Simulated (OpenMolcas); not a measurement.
**C, step by step**

Aim: a series of 9 runs (UHF/cc-pVDZ, CASSCF(4,4)/cc-pVDZ, CASPT2(4,4)/cc-pVDZ, CASPT2[IPEA 0](4,4)/cc-pVDZ, SC-NEVPT2(4,4)/cc-pVDZ, PC-NEVPT2(4,4)/cc-pVDZ, MC-PDFT[tPBE](4,4)/cc-pVDZ, MC-PDFT[ftPBE](4,4)/cc-pVDZ, and more) of C. 

The calculation is run with OpenMolcas 26.06.

52 further runs of the same task are left out: 52 set aside as unsound or not needed.

**1. The energy at UHF/cc-pVDZ (run 1)**

Contents of step1.inp:

```
* C Hartree-Fock

&GATEWAY
 BasLib=$CurrDir
 Coord
 1
 bohr
 C      0.00000000     0.00000000     0.00000000
 Basis=cc-pVDZ
 Group=NoSym

&SEWARD

&SCF
 UHF
 Spin=3
 PrOrbitals=1 1
```

The basis set cc-pVDZ is read from a file made from the Basis Set Exchange's data (not shown).

Launch:

```sh
$ export MOLCAS_MEM=1860
$ pymolcas step1.inp > step1.log
```

What it wrote:

```text
--- Start Module: gateway ---

                                              &GATEWAY

                       available to each process: 1.9 GB of memory, 1 thread

 Basis Set     1 Label: C.CC-PVDZ
 Basis set is read from library:.
 basistype.tbl is not found

++    Symmetry information:
      ---------------------

                    Character Table for C1

                             E
                    a        1  x, y, xy, Rz, z, xz, Ry, yz, Rx, I
--

++    Basis set information:
      ----------------------

      Basis set label: C.CC-PVDZ.........

      Electronic valence basis set:
      ------------------
      Associated Effective Charge   6.000000 au
      Associated Actual Charge      6.000000 au
      Nuclear Model: Point charge

      Shell  nPrim  nBasis  Cartesian Spherical Contaminant
         s       9       3        X
         p       4       2        X
         d       1       1                 X
--

++    Molecular structure info:
      -------------------------

                    ************************************************
                    **** Cartesian Coordinates / bohr, angstrom ****
                    ************************************************

     Center  Label                x              y              z                     x              y              z
        1      C1               0.000000       0.000000       0.000000              0.000000       0.000000       0.000000
--

            Nuclear Potential Energy              0.00000000 au

--- Stop Module: gateway /rc=_RC_ALL_IS_WELL_ ---

--- Start Module: seward ---

                                              &SEWARD

                       available to each process: 1.9 GB of memory, 1 thread

               SEWARD will generate:
                  Multipole Moment integrals up to order  2
                  Kinetic Energy integrals
                  Nuclear Attraction integrals (point charge)
                  One-Electron Hamiltonian integrals
                  Velocity integrals
                  Orbital angular momentum around (  0.0000   0.0000   0.0000 )
                  Velocity quadrupole around (  0.0000   0.0000   0.0000 )
                  Two-Electron Repulsion integrals

                   Integrals are discarded if absolute value <: 1.00E-14
                   Integral cutoff threshold is set to       <: 1.00E-16

            Nuclear Potential Energy              0.00000000 au

      Basis set specifications :
      Symmetry species         a
      Basis functions           14

--- Stop Module: seward /rc=_RC_ALL_IS_WELL_ ---

--- Start Module: scf ---

                                                &SCF

                       available to each process: 1.9 GB of memory, 1 thread

++    Input section:
      --------------

      Header of the integral files:

      Cartesian coordinates in angstrom:
      -----------------------------------------------------
      No.  Label        X            Y            Z
      -----------------------------------------------------
       1   C1         0.00000000   0.00000000   0.00000000
      -----------------------------------------------------
      Nuclear repulsion energy =    0.00000000
--

++    Orbital specifications:
      -----------------------

      Symmetry species               1
                                     a
      Frozen orbitals                0
      Start temperature = 0.500
      End temperature   = 0.010
      Temperature Factor= 0.460
      Deleted orbitals               0
      Total number of orbitals      14
      Number of basis functions     14
--

      Molecular charge                           0.000

++    Optimization specifications:
      ----------------------------

      SCF Algorithm: Conventional USCF
      D(i)-D(i-1) density differences are used
      Number of density matrices in core                 5
      Maximum number of NDDO SCF iterations            400
      Maximum number of HF SCF iterations              400
      Threshold for SCF energy change             1.00E-09
      Threshold for density matrix                1.00E-04
      Threshold for Fock matrix                   1.50E-04
      Threshold for linear dependence             1.00E-09
      Threshold at which DIIS is turned on        1.50E-01
      Maximum depth in the DIIS procedure                5
      Maximum depth in the BFGS Hessian update          30
      Threshold at which QNR/C2DIIS is turned on  7.50E-02
      Threshold for Norm(delta) (QNR/C2DIIS)      1.00E-03
      All orbitals punched on: UHFORB
--

      Input vectors read from INPORB
      Orbital file label: *Guess orbitals

++ Convergence information
                               UHF SCF        iterations: Energy and convergence statistics

Iter     Tot. SCF        One-elec.       Two-elec.     Energy      Max Dij or  Max Fij      DNorm      TNorm      AccCon     Time
         Energy          Energy          Energy        Change      Delta Norm                                                in Sec.
   1   -37.024063540   -50.463581047    13.439517507   0.00E+00    9.99E-02*   1.86E-01*    3.30E+00   1.38E+01   None         0.
   2   -37.031827122   -49.538067145    12.506240023  -7.76E-03*   5.93E-02*   4.98E-02*    1.05E+00   1.33E+01   EDIIS        0.
   3   -37.393804869   -50.229349979    12.835545110  -3.62E-01*   2.50E-02*   3.19E-02*    7.99E-01   1.35E+01   EDIIS        0.
   4   -37.519608049   -50.282297583    12.762689534  -1.26E-01*   4.02E-02*   2.78E-02*    3.32E-01   1.35E+01   EDIIS        0.
   5   -37.523152141   -50.277289610    12.754137469  -3.54E-03*   1.72E-02*   1.19E-02*    2.45E-01   1.35E+01   EDIIS        0.
   6   -37.523357533   -50.270992563    12.747635029  -2.05E-04*   7.41E-03*   5.13E-03*    1.14E-01   1.35E+01   EDIIS        0.
   7   -37.523395043   -50.268584705    12.745189663  -3.75E-05*   3.16E-03*   2.18E-03*    5.09E-02   1.35E+01   EDIIS        0.
   8   -37.523401906   -50.267494904    12.744092998  -6.86E-06*   1.35E-03*   9.33E-04*    2.21E-02   1.35E+01   EDIIS        0.
   9   -37.523403165   -50.267028881    12.743625716  -1.26E-06*   5.76E-04*   3.99E-04*    9.54E-03   1.35E+01   EDIIS        0.
  10   -37.523403392   -50.266828116    12.743424724  -2.27E-07*   2.46E-04*   1.71E-04*    4.10E-03   1.35E+01   EDIIS        0.
  11   -37.523408052   -50.266742064    12.743334012  -4.66E-06*   3.90E-04*   4.48E-04*    7.12E-03   1.35E+01   EDIIS        0.
  12   -37.679324244   -50.267731920    12.588407675  -1.56E-01*   7.50E-02*   8.01E-02*    1.28E+00   1.35E+01   EDIIS        0.
  13   -37.685778404   -50.430185874    12.744407470  -6.45E-03*   1.80E-02*   1.53E-02*    3.49E-01   1.36E+01   EDIIS        0.

       Fermi aufbau procedure completed!
      nOcc(alpha)=    4
      nOcc(beta) =    2

  14   -37.686425339   -50.442744577    12.756319239  -6.47E-04*   3.39E-03*   9.16E-03*    1.47E-01   1.36E+01   c2DIIS       0.
  15   -37.686541857   -50.451304992    12.764763136  -1.17E-04*   2.07E-03*   1.07E-03*    2.43E-02   1.36E+01   QNRc2DIIS    0.
  16   -37.686543932   -50.452071723    12.765527791  -2.08E-06*   1.65E-03*   4.83E-04*    1.12E-02   1.36E+01   QNRc2DIIS    0.
  17   -37.686544435   -50.452697033    12.766152598  -5.03E-07*   8.93E-05    3.92E-05     8.85E-03   1.36E+01   QNRc2DIIS    0.
  18   -37.686544437   -50.452720607    12.766176169  -2.30E-09*   1.70E-06    1.04E-06     2.88E-04   1.36E+01   QNRc2DIIS    0.
  19   -37.686544437   -50.452720477    12.766176039  -1.22E-12    1.38E-07    6.05E-08     7.32E-06   1.36E+01   QNRc2DIIS    0.

       Convergence after  19 Iterations
--

 *****************************************************************************************************************************
 *                                             SCF/KS-DFT Program, Final results                                             *
 *                                                       Final Results                                                       *
 *****************************************************************************************************************************

::    Total SCF energy                                -37.6865444373
      One-electron energy                             -50.4527204768
      Two-electron energy                              12.7661760395
      Nuclear repulsion energy                          0.0000000000
      Kinetic energy (interpolated)                    37.6934222171
      Virial theorem                                    0.9998175337
      Total spin, S(S+1)                                2.0063145755
      Total spin, S                                     1.0021033838
      Max non-diagonal density matrix element           0.0000000881
      Max non-diagonal Fock matrix element              0.0000000122

      All orbitals with orbital energies smaller than  E(LUMO)+0.5 are printed

++    Molecular orbitals:
      -------------------

      Title: UHF orbitals (alpha)

      Molecular orbitals for symmetry species 1: a

          Orbital            1         2         3         4         5
          Energy          -11.3446   -0.8257   -0.4343   -0.4343    0.0437
          Occ. No.          1.0000    1.0000    1.0000    1.0000    0.0000

--

      All orbitals with orbital energies smaller than  E(LUMO)+0.5 are printed

++    Molecular orbitals:
      -------------------

      Title: UHF orbitals (beta)

      Molecular orbitals for symmetry species 1: a

          Orbital            1         2         3         4         5
          Energy          -11.2985   -0.5831    0.0832    0.1410    0.1410
          Occ. No.          1.0000    1.0000    0.0000    0.0000    0.0000

--

++    Molecular charges:
      ------------------

      Mulliken charges per centre and basis function type
      ---------------------------------------------------

                            C1
                     alpha        beta
      1s           1.9989      1.9990
      2px          0.2889      0.0000
      2pz          0.9947      0.0000
      2py          0.7164      0.0000
      3d2+         0.0001      0.0001
      3d1+         0.0000      0.0000
      3d0          0.0003      0.0002
      3d1-         0.0000      0.0000
      3d2-         0.0007      0.0006
      Total        4.0000      2.0000
      Total              6.0000

      Charge           -0.0000

      Total electronic charge=    6.000000

      Total            charge=   -0.000000
--

++    Molecular orbitals:
      -------------------

      Title: Natural orbitals

      Molecular orbitals for symmetry species 1: a

          Orbital            1         2         3         4         5         6         7         8         9        10
          Energy          -11.3108   -0.7121   -0.1245   -0.1245    1.1805    0.9804    0.0638    0.6953    0.6953    0.7326
          Occ. No.          2.0000    1.9969    1.0000    1.0000    0.0031    0.0000    0.0000    0.0000    0.0000    0.0000

          Orbital           11        12        13        14
          Energy            1.4184    1.4184    1.4090    1.4090
          Occ. No.          0.0000    0.0000    0.0000    0.0000

--

++    Molecular properties:
      ---------------------

      Charge (e):
                      =   -0.0000
      Dipole Moment (debye):
      Origin of the operator (angstrom)=    0.0000    0.0000    0.0000
                   X=  3.7711E-16               Y=  8.9067E-16               Z=  7.4552E-16           Total=  1.2212E-15
      Quadrupole Moment (debye*angstrom):
      Origin of the operator (angstrom)=    0.0000    0.0000    0.0000
                  XX= -5.3327E+00              XY= -8.7754E-01              XZ=  1.2017E-01              YY= -6.1679E+00
                  YZ= -7.5896E-02              ZZ= -6.7118E+00
      In traceless form (debye*angstrom)
                  XX=  1.1071E+00              XY= -1.3163E+00              XZ=  1.8025E-01              YY= -1.4569E-01
                  YZ= -1.1384E-01              ZZ= -9.6144E-01
--

--- Stop Module: scf /rc=_RC_ALL_IS_WELL_ ---

.##################.
.# Happy landing! #.
.##################.

    Timing: Wall=1.60 User=1.22 System=0.37
```

Wall time 1.9 s (1 thread of Arm Neoverse V1, shared host); peak memory 0.37 GiB.

**2. The C atom: the energy at CASSCF(4,4)/cc-pVDZ (run 2)**

Contents of step2.input:

```
* C CASSCF
&GATEWAY
BASLIB = $CurrDir
COORD
1
bohr
C      0.00000000     0.00000000     0.00000000
BASIS = cc-pVDZ
GROUP = NoSym
&SEWARD
&RASSCF
FILEORB = $CurrDir/step1.UnaOrb
SPIN = 3
NACTEL = 4 0 0
INACTIVE = 1
RAS2 = 4
ORBLISTING = Nothing
```

The basis set cc-pVDZ is read from a file made from the Basis Set Exchange's data (not shown).

Run the same way, it converges to -37.69121 Eh (log not shown).

Runs 3 to 8 aren't shown in full; the table further down has their settings and results.

**3. The C atom: the energy at MRCI(4,4)/cc-pVDZ (run 9)**

Contents of step9.inp:

```
&GATEWAY
 BasLib
 $CurrDir
 Coord
 1
 bohr
 C      0.00000000     0.00000000     0.00000000
 Basis
 cc-pVDZ
 Group
 NoSym

&SEWARD

&RASSCF
 FileOrb
 $CurrDir/step2.RasOrb
 Spin
 3
 Nactel
 4 0 0
 Inactive
 1
 Ras2
 4
 OrbListing
 Nothing

&MOTRA
 LumOrb
 Frozen
 1

&GUGA
 Electrons
 4
 Spin
 3
 Inactive
 0
 Active
 4
 CIAll
 1

&MRCI
 SDCI
```

The basis set cc-pVDZ is read from a file made from the Basis Set Exchange's data (not shown).

Run the same way, it converges to -37.75959 Eh (log not shown).

**4. Overview of the runs**

```
run                        level   active rule  inactive  energy (Eh)  dipole moment (D) of the reference  wall time
  1                  UHF/cc-pVDZ             –         –   -37.686544                                0.00      1.9 s
  2          CASSCF(4,4)/cc-pVDZ  full valence         1   -37.691209                                0.00      1.7 s
  3          CASPT2(4,4)/cc-pVDZ  full valence         1   -37.741302                                0.00      1.7 s
  4  CASPT2[IPEA 0](4,4)/cc-pVDZ  full valence         1   -37.745358                                0.00      1.7 s
  5       SC-NEVPT2(4,4)/cc-pVDZ  full valence         1   -37.735405                                0.00      1.8 s
  6       PC-NEVPT2(4,4)/cc-pVDZ  full valence         1   -37.735595                                0.00      1.8 s
  7   MC-PDFT[tPBE](4,4)/cc-pVDZ  full valence         1   -37.784606                                0.00      1.9 s
  8  MC-PDFT[ftPBE](4,4)/cc-pVDZ  full valence         1   -37.798167                                0.00      1.9 s
  9            MRCI(4,4)/cc-pVDZ  full valence         1   -37.759594                                0.00      1.9 s
```

**5. Summary of results**

| quantity | value |
| --- | --- |
| C atom, run 9: total energy | -37.75959 Eh |
| C atom, run 9: dipole moment (CASSCF density) | 0.00 D |

Below the UHF energy at the same shape and in the same basis (cc-pVDZ): CASSCF(4,4) -4.7 mEh; CASPT2(4,4) -54.8 mEh; CASPT2[IPEA 0](4,4) -58.8 mEh; SC-NEVPT2(4,4) -48.9 mEh; PC-NEVPT2(4,4) -49.1 mEh; MRCI(4,4) -73.0 mEh. Active-space methods hold only the correlation inside their space unless a perturbation or CI step follows. All runs together took 16 s, the longest 1.9 s.
